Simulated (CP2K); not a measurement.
**CH6CuNSe (Cu(NH3)(SeMe)): IPEA1-xTB**

What is the energy difference between two shapes of CH6CuNSe (Cu(NH3)(SeMe)) at IPEA1-xTB? 

The calculation is run with CP2K 2026.2.

2 further runs of the same task are left out: 2 set aside as unsound or not needed.

## (1) The system as given

CH6CuNSe: 10 atoms, total charge 0, spin state singlet. SMILES: `C[Se][Cu]<-[NH3]`. Geometry: a GFN2-xTB relaxation, a rough one for these elements and not checked as a minimum. This is one conformer, not always the lowest.

Bond lengths: Cu1–N2 1.939 Å, Cu1–Se6 2.252 Å, Se6–C7 1.965 Å, N2–H3 1.016 Å, N2–H4 1.017 Å, N2–H5 1.016 Å, C7–H8 1.087 Å, C7–H9 1.086 Å, C7–H10 1.086 Å. Some angles: N2–Cu1–Se6 176.5°, Cu1–Se6–C7 101.9°, Cu1–N2–H3 110.1°, Cu1–N2–H4 110.2°, Cu1–N2–H5 108.3°, Se6–C7–H8 109.2°, Se6–C7–H9 107.3°, Se6–C7–H10 109.1°, H3–N2–H4 109.5°, H3–N2–H5 109.4°.

## (2) The energy at IPEA1-xTB

Contents of molecule.pdb:

```
HETATM    1 Cu   MOL A   1       0.293  -0.761   0.433  1.00  0.00          CU
HETATM    2 N    MOL A   1       0.344  -0.876   2.368  1.00  0.00           N
HETATM    3 H    MOL A   1      -0.597  -0.818   2.746  1.00  0.00           H
HETATM    4 H    MOL A   1       0.910  -0.122   2.749  1.00  0.00           H
HETATM    5 H    MOL A   1       0.756  -1.769   2.624  1.00  0.00           H
HETATM    6 Se   MOL A   1       0.283  -0.756  -1.819  1.00  0.00          SE
HETATM    7 C    MOL A   1      -0.407   1.040  -2.216  1.00  0.00           C
HETATM    8 H    MOL A   1      -1.401   1.143  -1.789  1.00  0.00           H
HETATM    9 H    MOL A   1      -0.451   1.137  -3.297  1.00  0.00           H
HETATM   10 H    MOL A   1       0.270   1.781  -1.800  1.00  0.00           H
END
```

Contents of calc.inp:

```
&GLOBAL
    PROJECT calc
    RUN_TYPE ENERGY
    PRINT_LEVEL MEDIUM
&END GLOBAL

&FORCE_EVAL
    METHOD QS
    &DFT
        &QS
            METHOD XTB
            EPS_DEFAULT 1.0E-10
            &XTB
                GFN_TYPE TBLITE
                &TBLITE
                    METHOD IPEA1
                &END TBLITE
                CHECK_ATOMIC_CHARGES F
            &END XTB
        &END QS
        &POISSON
            PERIODIC NONE
            POISSON_SOLVER ANALYTIC
        &END POISSON
        &SCF
            SCF_GUESS ATOMIC
            EPS_SCF 1.0E-07
            MAX_SCF 150
            ADDED_MOS 4
            &DIAGONALIZATION
                ALGORITHM STANDARD
            &END DIAGONALIZATION
            &MIXING
                METHOD DIRECT_P_MIXING
                ALPHA 0.4
            &END MIXING
            &SMEAR ON
                METHOD FERMI_DIRAC
                ELECTRONIC_TEMPERATURE [K] 300
            &END SMEAR
        &END SCF
        &PRINT
            &MOMENTS
                PERIODIC F
                REFERENCE COM
                MAX_MOMENT 1
            &END MOMENTS
            &MO ON
                ENERGIES T
                OCCUPATION_NUMBERS T
                NDIGITS 6
                &EACH
                    QS_SCF 0
                &END EACH
                ADD_LAST NUMERIC
            &END MO
            &HIRSHFELD OFF
            &END HIRSHFELD
        &END PRINT
    &END DFT
    &SUBSYS
        &CELL
            ABC 10.3 11.6 14
            PERIODIC NONE
        &END CELL
        &TOPOLOGY
            COORD_FILE_NAME molecule.pdb
            COORD_FILE_FORMAT PDB
            CONN_FILE_FORMAT OFF
            &CENTER_COORDINATES
            &END CENTER_COORDINATES
        &END TOPOLOGY
    &END SUBSYS
&END FORCE_EVAL
```

Started as:

```
$ OMP_NUM_THREADS=1 cp2k.psmp -i calc.inp -o calc.out
```

Standard output (excerpt; [...] marks lines left out):

```text
CP2K| version string:                                       CP2K version 2026.2
[...]
 GLOBAL| Method name                                                        CP2K
[...]
 GLOBAL| Run type                                                         ENERGY
[...]
                             - Atoms:                                         10
[...]
                             - Spherical basis functions:                     40
[...]
 Number of electrons:                                                         32
[...]
  *** SCF run converged in    16 steps ***
[...]
  Fermi energy:                                                -0.28832717258517
[...]
 TB_DIPOLE| Moment [Debye]         -0.03135955       0.13614968       5.13050092
 TB_DIPOLE| Derivative [a.u.]       0.00000000       0.00000000       0.00000000
[...]
 ENERGY| Total FORCE_EVAL ( QS ) energy [hartree]            -17.670208218946279
[...]
```

It took 0.86 s on 1 thread of Intel Xeon 6975P-C (Granite Rapids), shared host; peak memory 0.19 GiB.

## (3) The distorted shape at the same level

Contents of molecule.pdb:

```
HETATM    1 Cu   MOL A   1       0.336  -0.749   0.457  1.00  0.00          CU
HETATM    2 N    MOL A   1       0.354  -0.893   2.366  1.00  0.00           N
HETATM    3 H    MOL A   1      -0.598  -0.788   2.746  1.00  0.00           H
HETATM    4 H    MOL A   1       0.912  -0.137   2.773  1.00  0.00           H
HETATM    5 H    MOL A   1       0.745  -1.784   2.645  1.00  0.00           H
HETATM    6 Se   MOL A   1       0.304  -0.730  -1.826  1.00  0.00          SE
HETATM    7 C    MOL A   1      -0.383   1.053  -2.235  1.00  0.00           C
HETATM    8 H    MOL A   1      -1.363   1.130  -1.775  1.00  0.00           H
HETATM    9 H    MOL A   1      -0.429   1.123  -3.299  1.00  0.00           H
HETATM   10 H    MOL A   1       0.275   1.779  -1.809  1.00  0.00           H
END
```

Contents of mol.inp:

```
&GLOBAL
  PROJECT mol
  RUN_TYPE ENERGY
  PRINT_LEVEL MEDIUM
&END GLOBAL

&FORCE_EVAL
  METHOD Quickstep
  &DFT
    &QS
      METHOD XTB
      EPS_DEFAULT 1.0E-10
      &XTB
        GFN_TYPE TBLITE
        &TBLITE
          METHOD IPEA1
        &END TBLITE
        CHECK_ATOMIC_CHARGES F
      &END XTB
    &END QS
    &POISSON
      PERIODIC NONE
      POISSON_SOLVER ANALYTIC
    &END POISSON
    &SCF
      SCF_GUESS ATOMIC
      EPS_SCF 1.0E-07
      MAX_SCF 150
      ADDED_MOS 4
      &DIAGONALIZATION
        ALGORITHM STANDARD
      &END DIAGONALIZATION
      &MIXING
        METHOD DIRECT_P_MIXING
        ALPHA 0.4
      &END MIXING
      &SMEAR ON
        METHOD FERMI_DIRAC
        ELECTRONIC_TEMPERATURE [K] 300
      &END SMEAR
    &END SCF
    &PRINT
      &MOMENTS
        PERIODIC F
        REFERENCE COM
        MAX_MOMENT 1
      &END MOMENTS
      &MO ON
        ENERGIES T
        OCCUPATION_NUMBERS T
        NDIGITS 6
        &EACH
          QS_SCF 0
        &END EACH
        ADD_LAST NUMERIC
      &END MO
      &HIRSHFELD OFF
      &END HIRSHFELD
    &END PRINT
  &END DFT
  &SUBSYS
    &CELL
      ABC 10.3 11.6 14.1
      PERIODIC NONE
    &END CELL
    &TOPOLOGY
      COORD_FILE_NAME molecule.pdb
      COORD_FILE_FORMAT PDB
      CONN_FILE_FORMAT OFF
      &CENTER_COORDINATES
      &END CENTER_COORDINATES
    &END TOPOLOGY
  &END SUBSYS
&END FORCE_EVAL
```

Started as:

```
$ OMP_NUM_THREADS=1 cp2k.psmp -i mol.inp -o mol.out
```

Standard output (excerpt; [...] marks lines left out):

```text
CP2K| version string:                                       CP2K version 2026.2
[...]
 GLOBAL| Method name                                                        CP2K
[...]
 GLOBAL| Run type                                                         ENERGY
[...]
                             - Atoms:                                         10
[...]
                             - Spherical basis functions:                     40
[...]
 Number of electrons:                                                         32
[...]
  *** SCF run converged in    16 steps ***
[...]
  Fermi energy:                                                -0.28820672249948
[...]
 TB_DIPOLE| Moment [Debye]         -0.06119959       0.14289990       5.20455632
 TB_DIPOLE| Derivative [a.u.]       0.00000000       0.00000000       0.00000000
[...]
 ENERGY| Total FORCE_EVAL ( QS ) energy [hartree]            -17.667852722096175
[...]
```

Wall time 0.88 s (1 thread of Intel Xeon 6975P-C (Granite Rapids), shared host); peak memory 0.19 GiB.

## (4) Results

Level: IPEA1-xTB.

| quantity | value |
| --- | --- |
| first shape: total energy | -17.67021 Eh |
| first shape: dipole moment (from atomic charges alone) | 5.13 D |
| first shape: HOMO energy | -9.75 eV |
| first shape: LUMO energy | -6.97 eV |
| first shape: HOMO–LUMO gap | 2.78 eV |
| distorted shape: total energy | -17.66785 Eh |
| distorted shape: dipole moment (from atomic charges alone) | 5.21 D |
| distorted shape: HOMO energy | -9.74 eV |
| distorted shape: LUMO energy | -6.96 eV |
| distorted shape: HOMO–LUMO gap | 2.78 eV |
| energy change with the atoms displaced | 0.064 eV |

With the atoms displaced the energy rises by 0.06 eV (6.2 kJ/mol). The first shape isn't relaxed at this level, so the change isn't measured from a minimum. The dipole (first shape) comes from point charges on the atoms alone, without atomic dipoles, so it is partial. The dipole (distorted shape) comes from point charges on the atoms alone, without atomic dipoles, so it is partial.
